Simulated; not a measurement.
# Cu4Mo: a trial structure relaxed

Where does this trial cell of Cu4Mo go when cell and atoms are let free?

Method: DFT PBE, scalar-relativistic, plane waves, PAW.

1 further run of the same task is left out (it didn't finish).

### Step 1. The system as given

It takes space group Pm-3m (No. 221, cubic). Conventional cell: a = 3.949 Å, b = 3.949 Å, c = 3.949 Å, α = 90.00°, β = 90.00°, γ = 90.00°. Around Cu (site symmetry 4/mmm) lie 2 Mo at 1.97 Å. Cu (site symmetry m-3m) has 12 Cu at 2.79 Å in its first shell of neighbours. Mo (site symmetry m-3m) is surrounded by 6 Cu at 1.97 Å.

As a file:

```
CELL_PARAMETERS angstrom
3.94950 0.00000 0.00000
0.00000 3.94950 0.00000
0.00000 0.00000 3.94950
ATOMIC_POSITIONS crystal
Cu 0.00000 0.50000 0.50000
Cu 0.50000 0.50000 0.00000
Cu 0.50000 0.00000 0.50000
Cu 0.00000 0.00000 0.00000
Mo 0.50000 0.50000 0.50000
```

A structure generator made this guess: species swapped into a database cell of Fe4N (Pm-3m, No. 221), with Cu on the Fe sites and Mo on the N sites. The dimensions are guesses.

### Step 2. A first look at the guess

The input, input.yaml:

```yaml
crystal:
  lattice:
    - [3.94949921, 0.0, 0.0]
    - [0.0, 3.94949921, 0.0]
    - [0.0, 0.0, 3.94949921]
  atoms:
    - { symbol: Cu, position: [0.0, 0.5, 0.5] }
    - { symbol: Cu, position: [0.5, 0.5, 0.0] }
    - { symbol: Cu, position: [0.5, 0.0, 0.5] }
    - { symbol: Cu, position: [0.0, 0.0, 0.0] }
    - { symbol: Mo, position: [0.5, 0.5, 0.5] }
basis:
  ecutwfc: 420
kpoints:
  mp_grid: { grid: [4, 4, 4] }
hamiltonian:
  xc: pbe
scf:
  occupations: { method: gaussian, width: 0.1 }
  lower_state_search: "off"
output:
  forces: true
  stress: true
  eigenvalues: true
```

On the command line:

```console
dft run input.yaml --threads 1 --pin off --max-ram 2560MiB --backend cpu --events-out ev --progress --plain --runs-dir out
```

Output, cut to the lines that bear on the results:

```text
Warning: RAYON_NUM_THREADS=1 ignored (pool sized by the plan → 1); use --threads N
[...]
Pseudopotentials: kind: paw
Pseudopotential: Cu, paw, valence charge 19, recommended cutoff 420 eV (normal), Cu.paw
Pseudopotential: Mo, paw, valence charge 14, recommended cutoff 420 eV (normal), Mo.paw
Functional definition: PBE
[...]
Crystal: 5 atoms, lattice volume = 61.606 Å³
Basis set: ecut = 420 eV, 1213 PW (Γ), exchange–correlation on 54×54×54 points (8 copies of the dense FFT grid, shifted against one another)
Bands: 54, of which v1, the nominal top of the filled ones, is band 45 counted from 1 (44 counted from 0)
Symmetry: 48 space group operations
Space group: Pm-3m (ITA 221), of the structure as read, at distance tolerance 3.9e-5 Å
[...]
SCF converged after 8 iterations
Free energy (F): -31440.923884 eV
[...]
E sigma→0 (E₀):  -31440.919538 eV
Entropy (-TS):   -0.008692 eV (-1.738 meV/atom)
Fermi energy:    18.716212 eV
[...]
--- Forces (eV/Å), atoms counted from 1 ---
  atom   1  Cu     0.00000000    -0.00000000     0.00000000
  atom   2  Cu     0.00000000     0.00000000     0.00000000
  atom   3  Cu    -0.00000000    -0.00000000     0.00000000
  atom   4  Cu    -0.00000000    -0.00000000     0.00000000
  atom   5  Mo     0.00000000    -0.00000000     0.00000000
[...]
--- Stress (GPa, compression-positive) ---
       98.879322      -0.000000       0.000000
       -0.000000      98.879322       0.000000
        0.000000       0.000000      98.879322
  P = ⅓ Tr σ = 98.8793 GPa (988.793 kbar)
--- Band table (eV; the first three rows and the last of 10) ---
[...]
```

It took 4.5 s on 1 thread of Intel Xeon at 2.50GHz (Skylake/Cascade Lake), shared host; peak memory 0.36 GiB.

The probe gives pressure 98.9 GPa, largest force 0.00 eV/Å, gap on this mesh none (metal). A cheap, loose relaxation comes first.

(Part 1 of 3 ends here.)
